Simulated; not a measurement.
# Filling a hard-walled sphere of radius 3.3 bohr*, 22 to 28 electrons, part 2 of 2

a radial solver, non-relativistic spin-polarised Kohn-Sham, LDA (Slater exchange, Perdew-Wang correlation), spherically averaged shells. Earlier steps stand in the parts before.

## (6) 26 electrons

Candidate: add 1f down. Settings of this run:

```ini
kind = hard wall
xc = PW
radius = 3.3  # bohr
z = 0  # e
electrons = 26
background = 0  # e
configuration = 1s2 1p6 1d10 1f(up 7, down 1)
```

Results of the run (chosen fields of its result record, rounded):

```text
{
  "status": "converged",
  "energy_total [hartree]": 163.082809,
  "energy_kinetic [hartree]": 45.21888,
  "energy_external [hartree]": 0.0,
  "energy_hartree [hartree]": 131.4439,
  "energy_xc [hartree]": -13.57998,
  "energy_background [hartree]": 0.0,
  "orbitals [level, occupation, hartree, mean radius in bohr]": [
    ["1s up", 1, 10.4545, 2.2234],
    ["1p up", 3, 10.6948, 2.31223],
    ["1d up", 5, 11.1083, 2.38681],
    ["1f up", 7, 11.6736, 2.44882],
    ["1s down", 1, 10.5246, 2.20942],
    ["1p down", 3, 10.7692, 2.30529],
    ["1d down", 5, 11.1859, 2.38323],
    ["1f down", 1, 11.7532, 2.44702]
  ],
  "r2_mean [bohr^2]": 5.812903,
  "mag [bohr magneton]": 6,
  "err": 1.5e-10
}
```

It took 0.08 s on 1 thread of Arm Neoverse N1, shared host; peak memory 0.23 GiB.

Candidate: add 2s up. Changed: configuration = 1s2 1p6 1d10 2s(up 1, down 0) 1f(up 7, down 0).

Result:

```text
{
  "status": "converged",
  "energy_total [hartree]": 163.407633,
  "energy_kinetic [hartree]": 44.89481,
  "energy_external [hartree]": 0.0,
  "energy_hartree [hartree]": 132.0347,
  "energy_xc [hartree]": -13.52191,
  "energy_background [hartree]": 0.0,
  "orbitals [level, occupation, hartree, mean radius in bohr]": [
    ["1s up", 1, 10.4779, 2.24201],
    ["1p up", 3, 10.7127, 2.32369],
    ["1d up", 5, 11.1213, 2.39412],
    ["2s up", 1, 12.1347, 1.46559],
    ["1f up", 7, 11.6826, 2.45365],
    ["1s down", 1, 10.5755, 2.24204],
    ["1p down", 3, 10.81, 2.32131],
    ["1d down", 5, 11.2196, 2.39205]
  ],
  "r2_mean [bohr^2]": 5.72329,
  "mag [bohr magneton]": 8,
  "err": 7.3e-10
}
```

Candidate: add 2s down. Changed: configuration = 1s2 1p6 1d10 2s(up 0, down 1) 1f(up 7, down 0).

Result:

```text
{
  "status": "converged",
  "energy_total [hartree]": 163.439034,
  "energy_kinetic [hartree]": 44.90563,
  "energy_external [hartree]": 0.0,
  "energy_hartree [hartree]": 132.0272,
  "energy_xc [hartree]": -13.49375,
  "energy_background [hartree]": 0.0,
  "orbitals [level, occupation, hartree, mean radius in bohr]": [
    ["1s up", 1, 10.4895, 2.25591],
    ["1p up", 3, 10.7197, 2.32871],
    ["1d up", 5, 11.126, 2.39601],
    ["1f up", 7, 11.6862, 2.45433],
    ["1s down", 1, 10.5608, 2.22622],
    ["1p down", 3, 10.8005, 2.31565],
    ["1d down", 5, 11.2127, 2.38993],
    ["2s down", 1, 12.1651, 1.4666]
  ],
  "r2_mean [bohr^2]": 5.723861,
  "mag [bohr magneton]": 6,
  "err": 4e-10
}
```

Candidate: move 1f up to 1f down. Changed: configuration = 1s2 1p6 1d10 1f(up 6, down 2).

Result:

```text
{
  "status": "converged",
  "energy_total [hartree]": 163.148942,
  "energy_kinetic [hartree]": 45.21974,
  "energy_external [hartree]": 0.0,
  "energy_hartree [hartree]": 131.4427,
  "energy_xc [hartree]": -13.51346,
  "energy_background [hartree]": 0.0,
  "orbitals [level, occupation, hartree, mean radius in bohr]": [
    ["1s up", 1, 10.4649, 2.22144],
    ["1p up", 3, 10.7058, 2.31127],
    ["1d up", 5, 11.1198, 2.38632],
    ["1f up", 6, 11.6853, 2.44858],
    ["1s down", 1, 10.5113, 2.21223],
    ["1p down", 3, 10.7551, 2.3067],
    ["1d down", 5, 11.1712, 2.38397],
    ["1f down", 2, 11.738, 2.4474]
  ],
  "r2_mean [bohr^2]": 5.813048,
  "mag [bohr magneton]": 4,
  "err": 1.2e-10
}
```

| candidate | configuration | above the lowest (hartree*) |
| --- | --- | --- |
| add 1f down | 1s2 1p6 1d10 1f(up 7, down 1) | lowest |
| add 2s up | 1s2 1p6 1d10 2s(up 1, down 0) 1f(up 7, down 0) | 0.325 |
| add 2s down | 1s2 1p6 1d10 2s(up 0, down 1) 1f(up 7, down 0) | 0.356 |
| move 1f up to 1f down | 1s2 1p6 1d10 1f(up 6, down 2) | 0.0661 |

Kept: 1s2 1p6 1d10 1f(up 7, down 1).

## (7) Electron number 27

Candidate: add 1f down. Settings of this run:

```ini
kind = hard wall
xc = PW
radius = 3.3  # bohr
z = 0  # e
electrons = 27
background = 0  # e
configuration = 1s2 1p6 1d10 1f(up 7, down 2)
```

Results of the run (chosen fields of its result record, rounded):

```text
{
  "status": "converged",
  "energy_total [hartree]": 175.01317,
  "energy_kinetic [hartree]": 47.88232,
  "energy_external [hartree]": 0.0,
  "energy_hartree [hartree]": 141.3556,
  "energy_xc [hartree]": -14.22472,
  "energy_background [hartree]": 0.0,
  "orbitals [level, occupation, hartree, mean radius in bohr]": [
    ["1s up", 1, 10.8313, 2.23141],
    ["1p up", 3, 11.0694, 2.31831],
    ["1d up", 5, 11.4805, 2.39166],
    ["1f up", 7, 12.0432, 2.4528],
    ["1s down", 1, 10.8883, 2.22045],
    ["1p down", 3, 11.1298, 2.31286],
    ["1d down", 5, 11.5433, 2.38885],
    ["1f down", 2, 12.1076, 2.4514]
  ],
  "r2_mean [bohr^2]": 5.849368,
  "mag [bohr magneton]": 5,
  "err": 2.3e-10
}
```

Wall time 0.08 s (1 thread of Arm Neoverse N1, shared host); peak memory 0.23 GiB.

Candidate: add 2s up. Changed: configuration = 1s2 1p6 1d10 2s(up 1, down 0) 1f(up 7, down 1).

Result:

```text
{
  "status": "converged",
  "energy_total [hartree]": 175.366262,
  "energy_kinetic [hartree]": 47.56115,
  "energy_external [hartree]": 0.0,
  "energy_hartree [hartree]": 141.9545,
  "energy_xc [hartree]": -14.14941,
  "energy_background [hartree]": 0.0,
  "orbitals [level, occupation, hartree, mean radius in bohr]": [
    ["1s up", 1, 10.8543, 2.24969],
    ["1p up", 3, 11.0871, 2.32962],
    ["1d up", 5, 11.4934, 2.39889],
    ["2s up", 1, 12.517, 1.46368],
    ["1f up", 7, 12.0521, 2.45758],
    ["1s down", 1, 10.9376, 2.25224],
    ["1p down", 3, 11.1693, 2.32865],
    ["1d down", 5, 11.5759, 2.39761],
    ["1f down", 1, 12.1354, 2.45666]
  ],
  "r2_mean [bohr^2]": 5.762424,
  "mag [bohr magneton]": 7,
  "err": 1.6e-09
}
```

Candidate: add 2s down. Changed: configuration = 1s2 1p6 1d10 2s(up 0, down 1) 1f(up 7, down 1).

Result:

```text
{
  "status": "converged",
  "energy_total [hartree]": 175.392279,
  "energy_kinetic [hartree]": 47.57002,
  "energy_external [hartree]": 0.0,
  "energy_hartree [hartree]": 141.9483,
  "energy_xc [hartree]": -14.12607,
  "energy_background [hartree]": 0.0,
  "orbitals [level, occupation, hartree, mean radius in bohr]": [
    ["1s up", 1, 10.8658, 2.26339],
    ["1p up", 3, 11.0941, 2.33462],
    ["1d up", 5, 11.4981, 2.40079],
    ["1f up", 7, 12.0558, 2.45829],
    ["1s down", 1, 10.9236, 2.23696],
    ["1p down", 3, 11.1603, 2.32312],
    ["1d down", 5, 11.5695, 2.3955],
    ["2s down", 1, 12.5423, 1.46413],
    ["1f down", 1, 12.1302, 2.45588]
  ],
  "r2_mean [bohr^2]": 5.762847,
  "mag [bohr magneton]": 5,
  "err": 1.4e-09
}
```

Candidate: move 1f up to 1f down. Changed: configuration = 1s2 1p6 1d10 1f(up 6, down 3).

Result:

```text
{
  "status": "converged",
  "energy_total [hartree]": 175.06461,
  "energy_kinetic [hartree]": 47.88291,
  "energy_external [hartree]": 0.0,
  "energy_hartree [hartree]": 141.3547,
  "energy_xc [hartree]": -14.17298,
  "energy_background [hartree]": 0.0,
  "orbitals [level, occupation, hartree, mean radius in bohr]": [
    ["1s up", 1, 10.8417, 2.2295],
    ["1p up", 3, 11.0804, 2.31737],
    ["1d up", 5, 11.4919, 2.39118],
    ["1f up", 6, 12.0549, 2.45257],
    ["1s down", 1, 10.8758, 2.22298],
    ["1p down", 3, 11.1165, 2.31412],
    ["1d down", 5, 11.5295, 2.38951],
    ["1f down", 3, 12.0934, 2.45173]
  ],
  "r2_mean [bohr^2]": 5.849464,
  "mag [bohr magneton]": 3,
  "err": 1e-10
}
```

| candidate | configuration | above the lowest (hartree*) |
| --- | --- | --- |
| add 1f down | 1s2 1p6 1d10 1f(up 7, down 2) | lowest |
| add 2s up | 1s2 1p6 1d10 2s(up 1, down 0) 1f(up 7, down 1) | 0.353 |
| add 2s down | 1s2 1p6 1d10 2s(up 0, down 1) 1f(up 7, down 1) | 0.379 |
| move 1f up to 1f down | 1s2 1p6 1d10 1f(up 6, down 3) | 0.0514 |

Kept: 1s2 1p6 1d10 1f(up 7, down 2).

## (8) 28 electrons

Candidate: add 1f down. Settings of this run:

```ini
kind = hard wall
xc = PW
radius = 3.3  # bohr
z = 0  # e
electrons = 28
background = 0  # e
configuration = 1s2 1p6 1d10 1f(up 7, down 3)
```

Results of the run (chosen fields of its result record, rounded):

```text
{
  "status": "converged",
  "energy_total [hartree]": 187.298224,
  "energy_kinetic [hartree]": 50.56284,
  "energy_external [hartree]": 0.0,
  "energy_hartree [hartree]": 151.6218,
  "energy_xc [hartree]": -14.88641,
  "energy_background [hartree]": 0.0,
  "orbitals [level, occupation, hartree, mean radius in bohr]": [
    ["1s up", 1, 11.2074, 2.23925],
    ["1p up", 3, 11.4434, 2.32427],
    ["1d up", 5, 11.8521, 2.39642],
    ["1f up", 7, 12.4123, 2.45671],
    ["1s down", 1, 11.252, 2.23098],
    ["1p down", 3, 11.4905, 2.32014],
    ["1d down", 5, 11.9011, 2.39429],
    ["1f down", 3, 12.4625, 2.45564]
  ],
  "r2_mean [bohr^2]": 5.884072,
  "mag [bohr magneton]": 4,
  "err": 2e-10
}
```

Wall time 0.08 s (1 thread of Arm Neoverse N1, shared host); peak memory 0.23 GiB.

Candidate: add 2s up. Changed: configuration = 1s2 1p6 1d10 2s(up 1, down 0) 1f(up 7, down 2).

Result:

```text
{
  "status": "converged",
  "energy_total [hartree]": 187.678601,
  "energy_kinetic [hartree]": 50.24452,
  "energy_external [hartree]": 0.0,
  "energy_hartree [hartree]": 152.2289,
  "energy_xc [hartree]": -14.79483,
  "energy_background [hartree]": 0.0,
  "orbitals [level, occupation, hartree, mean radius in bohr]": [
    ["1s up", 1, 11.23, 2.25721],
    ["1p up", 3, 11.4609, 2.33542],
    ["1d up", 5, 11.8648, 2.40356],
    ["2s up", 1, 12.8988, 1.46184],
    ["1f up", 7, 12.4212, 2.46144],
    ["1s down", 1, 11.2998, 2.26196],
    ["1p down", 3, 11.5289, 2.3357],
    ["1d down", 5, 11.9327, 2.40297],
    ["1f down", 2, 12.4894, 2.46089]
  ],
  "r2_mean [bohr^2]": 5.799616,
  "mag [bohr magneton]": 6,
  "err": 3.5e-10
}
```

Candidate: add 2s down. Changed: configuration = 1s2 1p6 1d10 2s(up 0, down 1) 1f(up 7, down 2).

Result:

```text
{
  "status": "converged",
  "energy_total [hartree]": 187.699606,
  "energy_kinetic [hartree]": 50.25162,
  "energy_external [hartree]": 0.0,
  "energy_hartree [hartree]": 152.224,
  "energy_xc [hartree]": -14.77598,
  "energy_background [hartree]": 0.0,
  "orbitals [level, occupation, hartree, mean radius in bohr]": [
    ["1s up", 1, 11.2414, 2.27071],
    ["1p up", 3, 11.4679, 2.3404],
    ["1d up", 5, 11.8696, 2.40547],
    ["1f up", 7, 12.4249, 2.46216],
    ["1s down", 1, 11.2865, 2.2472],
    ["1p down", 3, 11.5204, 2.33029],
    ["1d down", 5, 11.9266, 2.40088],
    ["2s down", 1, 12.9193, 1.4619],
    ["1f down", 2, 12.4845, 2.4601]
  ],
  "r2_mean [bohr^2]": 5.799923,
  "mag [bohr magneton]": 4,
  "err": 1.2e-09
}
```

Candidate: move 1f up to 1f down. Changed: configuration = 1s2 1p6 1d10 1f(up 6, down 4).

Result:

```text
{
  "status": "converged",
  "energy_total [hartree]": 187.335809,
  "energy_kinetic [hartree]": 50.56321,
  "energy_external [hartree]": 0.0,
  "energy_hartree [hartree]": 151.6212,
  "energy_xc [hartree]": -14.84861,
  "energy_background [hartree]": 0.0,
  "orbitals [level, occupation, hartree, mean radius in bohr]": [
    ["1s up", 1, 11.2178, 2.23738],
    ["1p up", 3, 11.4544, 2.32334],
    ["1d up", 5, 11.8635, 2.39594],
    ["1f up", 6, 12.424, 2.45648],
    ["1s down", 1, 11.24, 2.23327],
    ["1p down", 3, 11.4779, 2.32129],
    ["1d down", 5, 11.8879, 2.39488],
    ["1f down", 4, 12.449, 2.45595]
  ],
  "r2_mean [bohr^2]": 5.884131,
  "mag [bohr magneton]": 2,
  "err": 9.5e-10
}
```

| candidate | configuration | above the lowest (hartree*) |
| --- | --- | --- |
| add 1f down | 1s2 1p6 1d10 1f(up 7, down 3) | lowest |
| add 2s up | 1s2 1p6 1d10 2s(up 1, down 0) 1f(up 7, down 2) | 0.380 |
| add 2s down | 1s2 1p6 1d10 2s(up 0, down 1) 1f(up 7, down 2) | 0.401 |
| move 1f up to 1f down | 1s2 1p6 1d10 1f(up 6, down 4) | 0.0376 |

Kept: 1s2 1p6 1d10 1f(up 7, down 3).

From the same record, its empty bound levels (hartree) and its density (bohr, e/bohr³):

```text
empty: [["2s up", 12.836], ["2p up", 13.632], ["1g up", 13.112], ["2d up", 14.575], ["2s down", 12.853], ["2p down", 13.655], ["1g down", 13.163], ["2d down", 14.604]]
r: [0.09703, 0.2611, 0.4252, 0.5893, 0.7534, 0.9175, 1.082, 1.246, 1.41, 1.574, 1.738, 1.902, 2.066, 2.23, 2.394, 2.558, 2.722, 2.886, 3.051, 3.215]
n: [0.007479, 0.008459, 0.01057, 0.01427, 0.02037, 0.03001, 0.04478, 0.06644, 0.09684, 0.1373, 0.1875, 0.2446, 0.3014, 0.3461, 0.3632, 0.3386, 0.2685, 0.1672, 0.0674, 0.008025]
```

## (9) Collected

| N | configuration | unpaired | chemical potential (hartree*) | addition energy (hartree*) | rms radius (bohr*) |
| --- | --- | --- | --- | --- | --- |
| 22 | 1s2 1p6 1d10 1f(up 4, down 0) | 4 | 10.05 | 0.359 | 2.38 |
| 23 | 1s2 1p6 1d10 1f(up 5, down 0) | 5 | 10.41 | 0.359 | 2.39 |
| 24 | 1s2 1p6 1d10 1f(up 6, down 0) | 6 | 10.76 | 0.359 | 2.39 |
| 25 | 1s2 1p6 1d10 1f(up 7, down 0) | 7 | 11.12 | 0.452 | 2.40 |
| 26 | 1s2 1p6 1d10 1f(up 7, down 1) | 6 | 11.58 | 0.354 | 2.41 |
| 27 | 1s2 1p6 1d10 1f(up 7, down 2) | 5 | 11.93 | 0.355 | 2.42 |
| 28 | 1s2 1p6 1d10 1f(up 7, down 3) | 4 | 12.29 | - | 2.43 |

Chemical potential E(N) - E(N-1); addition energy E(N+1) + E(N-1) - 2E(N).

Density of N = 28:

r (bohr*), 1000 × density and a bar:
```
     0.10       7.48 #
     0.34       9.35 #
     0.59      14.28 #
     0.84      24.66 ##
     1.08      44.78 ####
     1.33      80.45 #######
     1.57     137.28 ###########
     1.82     215.53 ##################
     2.07     301.42 #########################
     2.31     359.07 ##############################
     2.56     338.64 ############################
     2.80     220.01 ##################
     3.05      67.40 ######
     3.30       0.06
```

## (10) Outcome

The summary covers parts 1 to 2.

| quantity | value |
| --- | --- |
| closed shells at N | none in this range |
| largest addition energy | 0.452 hartree* at N = 25 (of N = 22 to 27) |
| most unpaired electrons | 7 at N = 25 |
| configuration at N = 28 | 1s2 1p6 1d10 1f(up 7, down 3) |

In words: No closed-shell configuration falls in this range; the second difference peaks at N = 25, where a shell is half full. The largest moment in range is 7, first at N = 25: exchange favours parallel spins in open shells. The model keeps every shell spherical, so real clusters and dots, which can deform, may order levels otherwise.
